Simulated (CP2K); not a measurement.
**C2H8BNSi (SMILES CN1BC1[SiH3]): MNDO**

What is the vertical ionisation energy of C2H8BNSi at MNDO? 

The calculation is run with CP2K 2026.2.

2 further runs of the same task are left out: 2 set aside as unsound or not needed.

## Step 1: The structure to begin with

C2H8BNSi has 13 atoms, charge 0, and is taken as a singlet. As SMILES, `CN1BC1[SiH3]`. Geometry: a rough force-field guess.

Bond lengths: C1–N2 1.419 Å, N2–B3 1.581 Å, N2–C4 1.440 Å, B3–C4 1.530 Å, C4–Si5 1.823 Å, C1–H6 1.079 Å, C1–H7 1.128 Å, C1–H8 1.167 Å, B3–H9 1.211 Å, C4–H10 1.161 Å, Si5–H11 1.469 Å, Si5–H12 1.447 Å, Si5–H13 1.443 Å. Some angles: C1–N2–B3 110.6°, C1–N2–C4 115.7°, B3–N2–C4 60.6°, N2–B3–C4 55.1°, N2–C4–B3 64.2°, N2–C4–Si5 114.8°, B3–C4–Si5 119.0°, N2–C1–H6 114.0°, N2–C1–H7 110.2°, N2–C1–H8 112.6°.

## Step 2: A single-point energy at MNDO

File molecule.xyz:

```xyz
13

C     -1.530200     0.335000     1.211000
N     -0.174900     0.161400     0.829000
B      0.304800     1.364300    -0.078100
C      0.054800    -0.061200    -0.575100
Si     1.483600    -1.127600    -0.956300
H     -2.070600    -0.589500     1.340600
H     -1.591800     0.923900     2.171300
H     -2.133800     0.977600     0.445800
H      1.045300     2.320900    -0.137900
H     -0.951700    -0.175600    -1.143100
H      1.107800    -2.540400    -0.809600
H      1.969000    -0.829900    -2.286500
H      2.508100    -0.793700     0.003700
```

File mol.inp:

```
&GLOBAL
 PROJECT mol
 RUN_TYPE ENERGY
 PRINT_LEVEL MEDIUM
&END GLOBAL

&FORCE_EVAL
 METHOD QUICKSTEP
 &DFT
  CHARGE 0
  MULTIPLICITY 1
  &QS
   METHOD MNDO
   EPS_DEFAULT 1.0E-10
   &SE
    &COULOMB
     CUTOFF [angstrom] 50
     RC_RANGE [angstrom] 0
    &END COULOMB
    &EXCHANGE
     CUTOFF [angstrom] 50
     RC_RANGE [angstrom] 0
    &END EXCHANGE
   &END SE
  &END QS
  &POISSON
   PERIODIC NONE
   POISSON_SOLVER ANALYTIC
  &END POISSON
  &SCF
   SCF_GUESS ATOMIC
   EPS_SCF 1.0E-07
   MAX_SCF 100
   ADDED_MOS 8
   &DIAGONALIZATION
    ALGORITHM STANDARD
   &END DIAGONALIZATION
   &MIXING
    METHOD DIRECT_P_MIXING
    ALPHA 0.4
   &END MIXING
  &END SCF
  &PRINT
   &MOMENTS
    PERIODIC F
    REFERENCE COM
    MAX_MOMENT 1
   &END MOMENTS
   &MO ON
    ENERGIES T
    OCCUPATION_NUMBERS T
    NDIGITS 6
    &EACH
     QS_SCF 0
    &END EACH
    ADD_LAST NUMERIC
   &END MO
   &HIRSHFELD OFF
   &END HIRSHFELD
  &END PRINT
 &END DFT
 &SUBSYS
  &CELL
   ABC [angstrom] 20.6 20.9 20.5
   PERIODIC NONE
  &END CELL
  &TOPOLOGY
   COORD_FILE_NAME molecule.xyz
   COORD_FILE_FORMAT XYZ
   &CENTER_COORDINATES
   &END CENTER_COORDINATES
  &END TOPOLOGY
 &END SUBSYS
&END FORCE_EVAL
```

Started as:

```bash
OMP_NUM_THREADS=1 cp2k.psmp -i mol.inp > mol.out 2>&1
```

The program printed:

```text
CP2K| version string:                                       CP2K version 2026.2
[...]
 GLOBAL| Method name                                                        CP2K
[...]
 GLOBAL| Run type                                                         ENERGY
[...]
                             - Atoms:                                         13
[...]
                             - Spherical basis functions:                     28
[...]
 Number of electrons:                                                         28
[...]
     1 P_Mix/Diag. 0.40E+00    0.0     0.76769467       -18.7191650751 -1.87E+01
[...]
    25 DIIS/Diag.  0.64E-07    0.0     0.00000010       -26.8988572088 -2.84E-14
  *** SCF run converged in    25 steps ***
  Core-core repulsion energy [eV]:                           1969.29813021588393
  Core Hamiltonian energy [eV]:                             -1087.70381906925149
  Two-electron integral energy [eV]:                        -3227.09887991524784
  Electronic energy [eV]:                                   -2701.25325902687564
  Total energy [eV]:                                         -731.95512881099137
  Atomic reference energy [eV]:                               734.35371316923681
  Heat of formation [kcal/mol]:                                55.31267370457557
[...]
 SE_DIPOLE| Moment [Debye]          0.55424406      -1.30226031       1.33992884
 SE_DIPOLE| Derivative [a.u.]       0.00000000       0.00000000       0.00000000
 ENERGY| Total FORCE_EVAL ( QS ) energy [hartree]            -26.898857208786701
[...]
```

Wall time 0.49 s (1 thread of Arm Neoverse N1, shared host); peak memory 0.14 GiB.

## Step 3: The doublet cation, same level

molecule.xyz is that of step 2.

mol.inp, as its differences from that of step 2:

```diff
@@ -1,12 +1,7 @@
-&GLOBAL
- PROJECT mol
- RUN_TYPE ENERGY
- PRINT_LEVEL MEDIUM
-&END GLOBAL
-
 &FORCE_EVAL
- METHOD QUICKSTEP
+ METHOD Quickstep
  &DFT
-  CHARGE 0
-  MULTIPLICITY 1
+  CHARGE 1
+  MULTIPLICITY 2
+  LSD T
   &QS
@@ -32,3 +27,3 @@
    EPS_SCF 1.0E-07
-   MAX_SCF 100
+   MAX_SCF 150
    ADDED_MOS 8
@@ -74 +69,7 @@
 &END FORCE_EVAL
+
+&GLOBAL
+ PROJECT mol
+ RUN_TYPE ENERGY
+ PRINT_LEVEL MEDIUM
+&END GLOBAL
```

Started as:

```bash
OMP_NUM_THREADS=1 cp2k.psmp mol.inp > mol.out
```

The program printed:

```text
CP2K| version string:                                       CP2K version 2026.2
[...]
 GLOBAL| Method name                                                        CP2K
[...]
 GLOBAL| Run type                                                         ENERGY
[...]
                             - Atoms:                                         13
[...]
                             - Spherical basis functions:                     28
[...]
 Number of electrons:                                                         14
[...]
     1 P_Mix/Diag. 0.40E+00    0.0     0.38674894       -18.3513154594 -1.84E+01
[...]
    32 DIIS/Diag.  0.10E-06    0.0     0.00000009       -26.5746206289 -6.68E-13
  *** SCF run converged in    32 steps ***
  Core-core repulsion energy [eV]:                           1969.29813021588393
  Core Hamiltonian energy [eV]:                             -1063.92824462578596
  Two-electron integral energy [eV]:                        -3257.00417672960748
  Electronic energy [eV]:                                   -2692.43033299058970
  Total energy [eV]:                                         -723.13220277470577
  Atomic reference energy [eV]:                               734.35371316923681
  Heat of formation [kcal/mol]:                               258.77419770186521
[...]
 SE_DIPOLE| Moment [Debye]          2.11127141      -3.30310320       0.18246579
 SE_DIPOLE| Derivative [a.u.]       0.00000000       0.00000000       0.00000000
 ENERGY| Total FORCE_EVAL ( QS ) energy [hartree]            -26.574620628876055
[...]
```

Run time: 0.57 s. Hardware: 1 thread of Arm Neoverse N1, shared host; peak memory 0.14 GiB.

## Step 4: Results

Level: MNDO.

| quantity | value |
| --- | --- |
| singlet C2H8BNSi: total energy | -26.89886 Eh |
| singlet C2H8BNSi: dipole moment | 1.95 D |
| singlet C2H8BNSi: HOMO energy | -9.48 eV |
| singlet C2H8BNSi: LUMO energy | -0.25 eV |
| singlet C2H8BNSi: HOMO–LUMO gap | 9.22 eV |
| singlet C2H8BNSi: heat of formation | 55.3 kcal/mol |
| doublet cation: total energy | -26.57462 Eh |
| doublet cation: HOMO energy (highest over α and β) | -15.85 eV |
| doublet cation: LUMO energy (lowest over α and β) | -8.17 eV |
| doublet cation: heat of formation | 258.8 kcal/mol |
| vertical ionisation energy (to the doublet cation) | 8.823 eV |

Removing an electron at fixed nuclei costs 8.82 eV (851 kJ/mol).
